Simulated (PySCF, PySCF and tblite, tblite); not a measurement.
# C8H13Cl: conformers and averaged spectra, part 3 of 4

PySCF and tblite. Atoms count from 0. The steps go on from the part before.

### Step 12. Boltzmann average: properties at WP04/pcSseg-1 in acetonitrile

Job settings and geometry (Å):

```
{"job": {"study": "conf", "smiles": "CC[C@@]1(Cl)CC=C[C@H]1C", "search": {"seed": 5556, "n_embed": 90, "ff_keep": 18, "window": 2.0, "nmax": 4, "temps": [250, 298.15, 400, 600, 800], "t_ref": 298.15, "order": 0.0005, "w0": 100.0}, "level": {"nmr": {"xc": "WP04", "basis": "pcSseg-1", "solvent": "acetonitrile"}, "sp": {"xc": "PBE0", "basis": "def2-SVP", "solvent": "acetonitrile"}}, "kind": "conf"}, "charge": 0, "multiplicity": 1}
C      2.465268    -0.650029     0.003514
C      1.390748     0.088563    -0.788066
C      0.255661     0.641048     0.063738
Cl     0.976921     1.724747     1.318489
C     -0.743716     1.504435    -0.722754
C     -2.001499     1.381642     0.084982
C     -1.928895     0.382839     0.947218
C     -0.630851    -0.371640     0.823199
C     -0.892053    -1.675781     0.062651
H      2.940808     0.020764     0.713720
H      3.226297    -1.030423    -0.673917
H      2.045104    -1.487189     0.554428
H      1.854084     0.925567    -1.316583
H      0.960044    -0.578640    -1.537502
H     -0.404093     2.535209    -0.824180
H     -0.889715     1.099080    -1.728886
H     -2.832297     2.050036    -0.057157
H     -2.694954     0.071495     1.635011
H     -0.199214    -0.611880     1.798011
H     -1.304147    -1.466434    -0.921664
H      0.013412    -2.264758    -0.050241
H     -1.617324    -2.269267     0.615140
```

What it wrote:

```text
conformer  sym    E(xTB)   E(DFT)   G(298.15 K)  weight  dipole/D
    1     C1      0.000    0.000    0.003   0.4362    2.802
    2     C1      0.390    0.000    0.000   0.4384    2.812
    3     C1      1.154    1.010    0.867   0.1015    2.379
    4     C1      1.403    1.556    1.722   0.0239    2.487

mean shielding (ppm) by class
class atoms           250 K   298.15 K      400 K      600 K      800 K
  0 C  0            160.871    160.883    160.883    160.833    160.772
  1 C  1            138.469    138.506    138.544    138.532    138.485
  2 C  2             80.359     80.515       80.8     81.187     81.427
  3 Cl 3            702.599    703.622    705.265    707.021    707.805
  4 C  4              122.3     122.34    122.402    122.461    122.481
  5 C  5             40.247     40.214     40.149     40.055     39.992
  6 C  6             31.209     31.263     31.355     31.469     31.531
  7 C  7            114.441    114.463    114.517    114.615    114.692
  8 C  8            155.481    155.624    155.892    156.264      156.5
  9 H  9,10,11       30.746     30.752     30.763      30.78     30.793
 10 H  12            30.103     30.108     30.114     30.119     30.119
 11 H  13             30.09     30.098     30.113     30.131      30.14
 12 H  14            29.236      29.23     29.217     29.198     29.185
 13 H  15            29.092     29.091     29.089     29.089      29.09
 14 H  16            26.231     26.233     26.236      26.24     26.242
 15 H  17            26.084     26.093      26.11     26.131     26.144
 16 H  18            29.002      28.99      28.97     28.944     28.929
 17 H  19,20,21      30.924     30.919     30.909     30.895     30.886
```

The search (ETKDG and KDG, MMFF94s, GFN2-xTB) embedded 90 structures, kept 6 distinct ones after the force field and 6 after xTB; 4 were carried on (window 2.0 kcal/mol at the search's own energies). Energies: PBE0/def2-SVP in acetonitrile with D3(BJ).

The conformers at 298 K:

```tsv
no.	group	mirror pair	ΔE xTB	ΔE DFT	ΔG	weight (%)	μ (D)	C0–C1–C2–Cl3 (°)	A, B, C (GHz)
1	C1	no	0.00	0.00	0.00	43.6	2.80	-61	1.81, 1.21, 1.05
2	C1	no	0.39	0.00	0.00	43.8	2.81	57	1.77, 1.35, 1.02
3	C1	no	1.15	1.01	0.87	10.1	2.38	-58	1.70, 1.18, 1.08
4	C1	no	1.40	1.56	1.72	2.4	2.49	-174	1.64, 1.20, 1.19
```

Energies in kcal/mol. ΔG holds xTB vibrations and rotation, symmetry numbers and mirror pairs.

Weights (%) by temperature:

```tsv
no.	250 K	298 K	400 K	600 K	800 K
2	45.2	43.8	41.4	38.3	36.4
1	45.5	43.6	40.2	35.5	32.6
3	7.9	10.1	13.7	17.4	19.0
4	1.4	2.4	4.7	8.8	12.0
```

Other ways of weighting, at the same temperature:

```tsv
scheme	2	1	3	4	mean μ (D)
DFT free energy	44	44	10	2	2.76
DFT energy, symmetry counted	44	44	8	3	2.76
DFT energy alone	44	44	8	3	2.76
xTB energy, symmetry counted	30	57	8	5	2.75
xTB free energy	29	56	10	4	2.75
lowest conformer only	100	0	0	0	2.81
equal weights	25	25	25	25	2.62
conformers found from three starts alone	0	81	19	0	2.72
```

Shifts against references run at the same level (1H TMS 31.98, 13C TMS 175.9 ppm of shielding), by class of atoms, at 298 K:

```tsv
atoms	environment	no. 2	no. 1	no. 3	average
C6	alkene CH	145.3	144.5	142.9	144.7
C5	alkene CH	135.8	135.5	136.4	135.7
C2	fully substituted sp3 carbon bonded to Cl	96.3	95.7	91.3	95.4
C7	allylic sp3 CH	59.5	63.5	61.7	61.5
C4	allylic sp3 CH2	55.0	52.6	51.8	53.6
C1	sp3 CH2	37.0	38.2	34.8	37.4
C8	methyl carbon	20.7	21.0	16.8	20.3
C0	methyl carbon	15.1	15.2	13.5	15.0
H17	hydrogen on an alkene CH	5.93	5.91	5.63	5.88
H16	hydrogen on an alkene CH	5.75	5.75	5.69	5.74
H18	hydrogen on an allylic sp3 CH	2.89	2.99	3.32	2.99
H15	hydrogen on an allylic sp3 CH2	2.92	2.84	2.96	2.89
H14	hydrogen on an allylic sp3 CH2	2.72	2.73	2.85	2.75
H13	hydrogen on an sp3 CH2	1.98	1.86	1.59	1.88
H12	hydrogen on an sp3 CH2	1.92	1.86	1.64	1.87
H9, H10, H11	hydrogen on a methyl carbon	1.25	1.23	1.16	1.23
H19, H20, H21	hydrogen on a methyl carbon	1.04	1.04	1.18	1.06
Cl3	chlorine bonded to C	704 (σ)	694 (σ)	742 (σ)	704 (σ)
```

Effective distances for nuclear Overhauser effects, ⟨r⁻⁶⟩^(−1/6) over all pairs of two classes (Å): H12···H13 1.77; H14···H15 1.77; H9···H12 2.59; H18···H19 2.59; H9···H13 2.60; H14···H16 2.61; H16···H17 2.61; H17···H18 2.61.

### Step 13. Shieldings, conformer 1: wB97X/cc-pVDZ

Job settings and geometry (Å):

```
{"job": {"xc": "wB97X", "basis": "cc-pVDZ", "grid": 1, "kind": "nmr", "pop": false}, "charge": 0, "multiplicity": 1}
C      2.671357     0.275202     0.167941
C      1.391673    -0.547612     0.279243
C      0.138906     0.302394     0.443958
Cl     0.313068     1.250788     1.974088
C     -0.110515     1.313411    -0.685258
C     -1.604107     1.442179    -0.707697
C     -2.189549     0.489498    -0.004082
C     -1.193602    -0.475918     0.579347
C     -1.244277    -1.795465    -0.195924
H      2.798858     0.902888     1.045656
H      2.649521     0.911710    -0.713136
H      3.529929    -0.387675     0.090866
H      1.279743    -1.152459    -0.622563
H      1.471958    -1.222381     1.134443
H      0.387672     2.265286    -0.502310
H      0.253816     0.918702    -1.638587
H     -2.092733     2.233431    -1.248753
H     -3.247558     0.349185     0.129723
H     -1.403957    -0.690059     1.630958
H     -2.245539    -2.213638    -0.120194
H     -1.023375    -1.631538    -1.247942
H     -0.541698    -2.518543     0.209372
```

What it wrote:

```text
final grid: 79896 points
cycle   1  E = -772.7593501632  dE =  1.749e+00  |g| = 4.025e-01  |ddm| = 8.144e+00
cycle   2  E = -772.7883782346  dE = -2.903e-02  |g| = 3.153e-01  |ddm| = 1.334e+00
cycle   3  E = -772.8112414342  dE = -2.286e-02  |g| = 5.338e-02  |ddm| = 5.688e-01
cycle   4  E = -772.8120621042  dE = -8.207e-04  |g| = 2.108e-02  |ddm| = 1.358e-01
cycle   5  E = -772.8121892972  dE = -1.272e-04  |g| = 2.907e-03  |ddm| = 4.949e-02
cycle   6  E = -772.8121930985  dE = -3.801e-06  |g| = 1.144e-03  |ddm| = 1.012e-02
cycle   7  E = -772.8121936588  dE = -5.603e-07  |g| = 2.966e-04  |ddm| = 4.017e-03
cycle   8  E = -772.8121936973  dE = -3.851e-08  |g| = 9.690e-05  |ddm| = 1.003e-03
cycle   9  E = -772.8121937012  dE = -3.876e-09  |g| = 3.504e-05  |ddm| = 3.253e-04
cycle  10  E = -772.8121937015  dE = -3.529e-10  |g| = 1.062e-05  |ddm| = 8.972e-05
converged SCF energy = -772.8121937015

GIAO shielding tensors (ppm)
atom      isotropic    diamagn.    paramagn.     s11        s22        s33       span
  0 C      188.937     243.987     -55.050    180.037    186.371    200.403     20.366
  1 C      166.468     246.086     -79.617    155.241    163.983    180.182     24.941
  2 C      119.308     247.024    -127.716    101.497    115.627    140.801     39.304
  3 Cl     752.654    1150.184    -397.530    469.659    715.042   1073.260    603.601
  4 C      154.272     249.633     -95.360    139.257    144.028    179.532     40.276
  5 C       73.548     253.958    -180.409    -28.804     87.855    161.594    190.398
  6 C       64.214     254.474    -190.260    -37.461     74.992    155.111    192.572
  7 C      144.523     246.030    -101.507    129.852    134.365    169.353     39.501
  8 C      182.667     246.223     -63.557    173.553    180.093    194.354     20.801
  9 H       30.106      30.363      -0.256     24.546     31.124     34.649     10.103
 10 H       31.059      30.904       0.156     25.998     30.237     36.943     10.945
 11 H       30.827      27.654       3.173     25.875     27.905     38.703     12.828
 12 H       30.221      34.205      -3.983     24.443     31.303     34.918     10.476
 13 H       30.083      32.256      -2.173     25.342     29.697     35.211      9.869
 14 H       29.144      32.046      -2.902     25.057     28.560     33.815      8.758
 15 H       29.303      33.562      -4.259     25.402     28.068     34.441      9.039
 16 H       25.981      29.871      -3.891     24.263     25.702     27.977      3.714
 17 H       25.823      30.633      -4.810     24.766     25.808     26.893      2.127
 18 H       28.884      32.529      -3.646     24.075     29.884     32.691      8.616
 19 H       30.882      29.113       1.770     26.091     28.519     38.036     11.945
 20 H       31.371      32.700      -1.329     27.305     30.286     36.523      9.218
 21 H       30.690      31.517      -0.827     25.674     29.862     36.533     10.859
```

Run time: 31 s. Hardware: 1 thread of Arm Neoverse V2, shared host.

Key values: HOMO -9.43 eV, LUMO 2.82 eV; dipole 2.13 D.

### Step 14. Single-point energy, conformer 1: CAM-B3LYP/pcseg-1

The job, as its differences from that of step 13:

```diff
@@ -1,2 +1,2 @@
-{"job": {"xc": "wB97X", "basis": "cc-pVDZ", "grid": 1, "kind": "nmr", "pop": false}, "charge": 0, "multiplicity": 1}
+{"job": {"xc": "CAM-B3LYP", "basis": "pcseg-1", "kind": "sp"}, "charge": 0, "multiplicity": 1}
 C      2.671357     0.275202     0.167941
```

What it wrote:

```text
coarse grid: 18376 points
cycle   1  E = -772.4922791757  dE =  1.445e+00  |g| = 4.021e-01  |ddm| = 4.600e+00
cycle   2  E = -772.5101935015  dE = -1.791e-02  |g| = 3.591e-01  |ddm| = 8.778e-01
cycle   3  E = -772.5405905058  dE = -3.040e-02  |g| = 5.533e-02  |ddm| = 4.227e-01
cycle   4  E = -772.5412140002  dE = -6.235e-04  |g| = 2.963e-02  |ddm| = 1.012e-01
cycle   5  E = -772.5414398353  dE = -2.258e-04  |g| = 3.509e-03  |ddm| = 4.147e-02
cycle   6  E = -772.5414434758  dE = -3.640e-06  |g| = 1.057e-03  |ddm| = 7.093e-03
final grid: 171248 points
cycle   7  E = -772.6165234233  dE = -4.913e-05  |g| = 5.163e-03  |ddm| = 2.912e-02
cycle   8  E = -772.6165241042  dE = -6.810e-07  |g| = 5.002e-03  |ddm| = 1.155e-02
cycle   9  E = -772.6165304990  dE = -6.395e-06  |g| = 4.873e-04  |ddm| = 5.981e-03
cycle  10  E = -772.6165305477  dE = -4.877e-08  |g| = 2.285e-04  |ddm| = 8.644e-04
cycle  11  E = -772.6165305606  dE = -1.289e-08  |g| = 2.764e-05  |ddm| = 2.612e-04
cycle  12  E = -772.6165305608  dE = -2.162e-10  |g| = 7.660e-06  |ddm| = 5.280e-05
converged SCF energy = -772.6165305608
```

It took 17 s on 1 thread of Arm Neoverse V2, shared host.

This run: HOMO -8.53 eV, LUMO 1.54 eV; dipole 2.28 D.

### Step 15. Shieldings, conformer 2: wB97X/cc-pVDZ

Job settings and geometry (Å):

```
{"job": {"xc": "wB97X", "basis": "cc-pVDZ", "grid": 1, "kind": "nmr", "pop": false}, "charge": 0, "multiplicity": 1}
C      2.465268    -0.650029     0.003514
C      1.390748     0.088563    -0.788066
C      0.255661     0.641048     0.063738
Cl     0.976921     1.724747     1.318489
C     -0.743716     1.504435    -0.722754
C     -2.001499     1.381642     0.084982
C     -1.928895     0.382839     0.947218
C     -0.630851    -0.371640     0.823199
C     -0.892053    -1.675781     0.062651
H      2.940808     0.020764     0.713720
H      3.226297    -1.030423    -0.673917
H      2.045104    -1.487189     0.554428
H      1.854084     0.925567    -1.316583
H      0.960044    -0.578640    -1.537502
H     -0.404093     2.535209    -0.824180
H     -0.889715     1.099080    -1.728886
H     -2.832297     2.050036    -0.057157
H     -2.694954     0.071495     1.635011
H     -0.199214    -0.611880     1.798011
H     -1.304147    -1.466434    -0.921664
H      0.013412    -2.264758    -0.050241
H     -1.617324    -2.269267     0.615140
```

What it wrote:

```text
final grid: 79896 points
cycle   1  E = -772.7588647779  dE =  1.756e+00  |g| = 4.025e-01  |ddm| = 8.142e+00
cycle   2  E = -772.7879714334  dE = -2.911e-02  |g| = 3.148e-01  |ddm| = 1.337e+00
cycle   3  E = -772.8107990211  dE = -2.283e-02  |g| = 5.338e-02  |ddm| = 5.692e-01
cycle   4  E = -772.8116156061  dE = -8.166e-04  |g| = 2.127e-02  |ddm| = 1.361e-01
cycle   5  E = -772.8117442855  dE = -1.287e-04  |g| = 2.931e-03  |ddm| = 4.949e-02
cycle   6  E = -772.8117480984  dE = -3.813e-06  |g| = 1.176e-03  |ddm| = 1.019e-02
cycle   7  E = -772.8117486692  dE = -5.708e-07  |g| = 3.369e-04  |ddm| = 4.033e-03
cycle   8  E = -772.8117487131  dE = -4.387e-08  |g| = 1.203e-04  |ddm| = 1.038e-03
cycle   9  E = -772.8117487184  dE = -5.333e-09  |g| = 4.251e-05  |ddm| = 3.551e-04
cycle  10  E = -772.8117487189  dE = -5.516e-10  |g| = 1.015e-05  |ddm| = 1.068e-04
converged SCF energy = -772.8117487189

GIAO shielding tensors (ppm)
atom      isotropic    diamagn.    paramagn.     s11        s22        s33       span
  0 C      188.962     244.613     -55.651    180.499    185.758    200.629     20.130
  1 C      168.087     245.954     -77.867    155.363    164.724    184.174     28.811
  2 C      118.979     246.667    -127.688    101.172    115.609    140.156     38.984
  3 Cl     762.949    1150.058    -387.109    482.828    728.501   1077.518    594.690
  4 C      151.626     249.795     -98.168    131.187    142.238    181.455     50.268
  5 C       73.224     253.896    -180.672    -30.293     87.316    162.649    192.942
  6 C       63.511     254.568    -191.057    -39.364     73.781    156.117    195.482
  7 C      148.534     245.932     -97.398    137.060    139.447    169.094     32.034
  8 C      183.003     246.555     -63.551    171.321    180.637    197.051     25.730
  9 H       30.082      30.492      -0.410     24.401     30.953     34.891     10.490
 10 H       30.907      27.871       3.035     26.204     27.601     38.915     12.712
 11 H       30.948      32.129      -1.181     25.726     31.022     36.097     10.372
 12 H       30.006      31.135      -1.129     24.858     29.682     35.479     10.621
 13 H       30.086      33.811      -3.724     26.622     28.882     34.755      8.132
 14 H       29.180      31.210      -2.029     25.144     28.027     34.369      9.225
 15 H       29.240      32.706      -3.465     25.849     27.455     34.417      8.568
 16 H       25.984      29.632      -3.647     24.279     25.602     28.072      3.792
 17 H       25.796      30.698      -4.902     24.787     25.822     26.779      1.992
 18 H       28.967      33.152      -4.185     25.116     29.246     32.540      7.424
 19 H       31.342      32.769      -1.426     27.371     30.141     36.515      9.144
 20 H       30.680      32.559      -1.879     25.096     30.754     36.189     11.093
 21 H       30.864      29.685       1.179     26.065     28.413     38.114     12.049
```

It took 31 s on 1 thread of Arm Neoverse V2, shared host.

In short: HOMO -9.41 eV, LUMO 2.82 eV; dipole 2.13 D.

### Step 16. Single-point energy, conformer 2: CAM-B3LYP/pcseg-1

The job, as its differences from that of step 15:

```diff
@@ -1,2 +1,2 @@
-{"job": {"xc": "wB97X", "basis": "cc-pVDZ", "grid": 1, "kind": "nmr", "pop": false}, "charge": 0, "multiplicity": 1}
+{"job": {"xc": "CAM-B3LYP", "basis": "pcseg-1", "kind": "sp"}, "charge": 0, "multiplicity": 1}
 C      2.465268    -0.650029     0.003514
```

What it wrote:

```text
coarse grid: 18376 points
cycle   1  E = -772.4914546594  dE =  1.450e+00  |g| = 4.018e-01  |ddm| = 4.600e+00
cycle   2  E = -772.5093194163  dE = -1.786e-02  |g| = 3.588e-01  |ddm| = 8.829e-01
cycle   3  E = -772.5397382310  dE = -3.042e-02  |g| = 5.505e-02  |ddm| = 4.251e-01
cycle   4  E = -772.5403525247  dE = -6.143e-04  |g| = 2.970e-02  |ddm| = 1.007e-01
cycle   5  E = -772.5405788429  dE = -2.263e-04  |g| = 3.479e-03  |ddm| = 4.106e-02
cycle   6  E = -772.5405823927  dE = -3.550e-06  |g| = 1.089e-03  |ddm| = 7.005e-03
final grid: 171248 points
cycle   7  E = -772.6159487899  dE = -4.926e-05  |g| = 5.287e-03  |ddm| = 2.772e-02
cycle   8  E = -772.6159494194  dE = -6.295e-07  |g| = 5.173e-03  |ddm| = 1.183e-02
cycle   9  E = -772.6159562447  dE = -6.825e-06  |g| = 5.067e-04  |ddm| = 6.227e-03
cycle  10  E = -772.6159562977  dE = -5.303e-08  |g| = 2.300e-04  |ddm| = 8.581e-04
cycle  11  E = -772.6159563108  dE = -1.304e-08  |g| = 3.254e-05  |ddm| = 2.714e-04
cycle  12  E = -772.6159563110  dE = -2.815e-10  |g| = 9.823e-06  |ddm| = 6.103e-05
converged SCF energy = -772.6159563110
```

Wall time 17 s (1 thread of Arm Neoverse V2, shared host).

Key values: HOMO -8.50 eV, LUMO 1.53 eV; dipole 2.28 D.

### Step 17. Shieldings, conformer 3: wB97X/cc-pVDZ

Job settings and geometry (Å):

```
{"job": {"xc": "wB97X", "basis": "cc-pVDZ", "grid": 1, "kind": "nmr", "pop": false}, "charge": 0, "multiplicity": 1}
C     -2.542778    -0.469554     0.323809
C     -1.036866    -0.633672     0.506019
C     -0.189155    -0.029885    -0.614078
Cl    -0.670872    -0.806161    -2.160369
C     -0.348379     1.499516    -0.699482
C      0.825125     2.005103     0.085569
C      1.736640     1.064284     0.257919
C      1.334797    -0.229641    -0.396517
C      1.762380    -1.471852     0.376053
H     -2.858775    -0.890412    -0.627136
H     -2.845105     0.574020     0.356058
H     -3.063056    -0.993983     1.121849
H     -0.727102    -0.159784     1.440944
H     -0.819826    -1.700305     0.573217
H     -0.278889     1.838382    -1.736809
H     -1.300696     1.845374    -0.301517
H      0.879308     3.024959     0.424156
H      2.679286     1.164968     0.765904
H      1.811014    -0.273095    -1.385373
H      2.848634    -1.530797     0.383688
H      1.416184    -1.437624     1.405665
H      1.377719    -2.370457    -0.100418
```

What it wrote:

```text
final grid: 79896 points
cycle   1  E = -772.7605634888  dE =  1.749e+00  |g| = 3.965e-01  |ddm| = 8.142e+00
cycle   2  E = -772.7888572172  dE = -2.829e-02  |g| = 3.081e-01  |ddm| = 1.327e+00
cycle   3  E = -772.8105083533  dE = -2.165e-02  |g| = 5.344e-02  |ddm| = 5.607e-01
cycle   4  E = -772.8113310018  dE = -8.226e-04  |g| = 2.040e-02  |ddm| = 1.344e-01
cycle   5  E = -772.8114494627  dE = -1.185e-04  |g| = 2.854e-03  |ddm| = 4.826e-02
cycle   6  E = -772.8114529060  dE = -3.443e-06  |g| = 1.203e-03  |ddm| = 9.708e-03
cycle   7  E = -772.8114534811  dE = -5.751e-07  |g| = 2.859e-04  |ddm| = 4.089e-03
cycle   8  E = -772.8114535156  dE = -3.449e-08  |g| = 1.111e-04  |ddm| = 9.842e-04
cycle   9  E = -772.8114535198  dE = -4.163e-09  |g| = 4.209e-05  |ddm| = 3.120e-04
cycle  10  E = -772.8114535203  dE = -5.425e-10  |g| = 7.930e-06  |ddm| = 1.002e-04
converged SCF energy = -772.8114535203

GIAO shielding tensors (ppm)
atom      isotropic    diamagn.    paramagn.     s11        s22        s33       span
  0 C      190.619     243.973     -53.354    181.670    188.533    201.655     19.985
  1 C      169.804     246.271     -76.467    159.175    168.631    181.606     22.431
  2 C      121.585     246.735    -125.149    100.114    109.670    154.972     54.859
  3 Cl     802.353    1149.957    -347.603    612.595    731.016   1063.449    450.854
  4 C      154.660     249.181     -94.521    125.962    153.555    184.463     58.501
  5 C       72.352     254.996    -182.644    -31.995     85.701    163.350    195.345
  6 C       65.484     254.733    -189.249    -36.428     83.098    149.782    186.210
  7 C      145.656     245.699    -100.043    121.773    142.877    172.318     50.545
  8 C      186.582     246.184     -59.602    181.175    183.529    195.040     13.865
  9 H       30.366      30.366       0.000     24.623     31.392     35.084     10.461
 10 H       30.934      31.018      -0.085     25.511     30.135     37.154     11.644
 11 H       30.956      28.076       2.879     25.947     28.084     38.837     12.890
 12 H       30.330      34.197      -3.867     25.266     30.634     35.090      9.824
 13 H       30.406      33.513      -3.106     24.365     31.715     35.140     10.775
 14 H       29.078      30.937      -1.859     24.495     28.872     33.865      9.370
 15 H       29.060      33.286      -4.226     24.124     29.781     33.276      9.152
 16 H       26.068      30.597      -4.529     24.263     25.861     28.080      3.816
 17 H       26.144      31.556      -5.412     24.196     26.887     27.349      3.153
 18 H       28.596      31.943      -3.347     25.219     28.378     32.191      6.972
 19 H       30.724      28.750       1.974     26.094     27.821     38.258     12.164
 20 H       31.086      32.359      -1.273     26.487     30.536     36.236      9.749
 21 H       30.608      31.027      -0.420     25.730     30.052     36.041     10.310
```

Run time: 30 s. Hardware: 1 thread of Arm Neoverse V2, shared host.

This run: HOMO -9.41 eV, LUMO 2.74 eV; dipole 1.94 D.

### Step 18. Single-point energy, conformer 3: CAM-B3LYP/pcseg-1

The job, as its differences from that of step 17:

```diff
@@ -1,2 +1,2 @@
-{"job": {"xc": "wB97X", "basis": "cc-pVDZ", "grid": 1, "kind": "nmr", "pop": false}, "charge": 0, "multiplicity": 1}
+{"job": {"xc": "CAM-B3LYP", "basis": "pcseg-1", "kind": "sp"}, "charge": 0, "multiplicity": 1}
 C     -2.542778    -0.469554     0.323809
```

What it wrote:

```text
coarse grid: 18376 points
cycle   1  E = -772.4919758365  dE =  1.444e+00  |g| = 3.983e-01  |ddm| = 4.601e+00
cycle   2  E = -772.5097516575  dE = -1.778e-02  |g| = 3.530e-01  |ddm| = 8.566e-01
cycle   3  E = -772.5388230723  dE = -2.907e-02  |g| = 5.487e-02  |ddm| = 4.092e-01
cycle   4  E = -772.5394400330  dE = -6.170e-04  |g| = 2.902e-02  |ddm| = 1.004e-01
cycle   5  E = -772.5396560302  dE = -2.160e-04  |g| = 3.684e-03  |ddm| = 4.100e-02
cycle   6  E = -772.5396599659  dE = -3.936e-06  |g| = 1.067e-03  |ddm| = 7.330e-03
final grid: 171248 points
cycle   7  E = -772.6158135972  dE = -4.699e-05  |g| = 5.335e-03  |ddm| = 2.823e-02
cycle   8  E = -772.6158142607  dE = -6.635e-07  |g| = 5.230e-03  |ddm| = 1.217e-02
cycle   9  E = -772.6158212756  dE = -7.015e-06  |g| = 4.932e-04  |ddm| = 6.401e-03
cycle  10  E = -772.6158213240  dE = -4.846e-08  |g| = 2.352e-04  |ddm| = 8.575e-04
cycle  11  E = -772.6158213378  dE = -1.380e-08  |g| = 2.783e-05  |ddm| = 2.887e-04
cycle  12  E = -772.6158213380  dE = -2.126e-10  |g| = 7.691e-06  |ddm| = 5.624e-05
converged SCF energy = -772.6158213380
```

Wall time 17 s (1 thread of Arm Neoverse V2, shared host).

In short: HOMO -8.52 eV, LUMO 1.46 eV; dipole 2.04 D.

(Continued in part 4 of 4.)
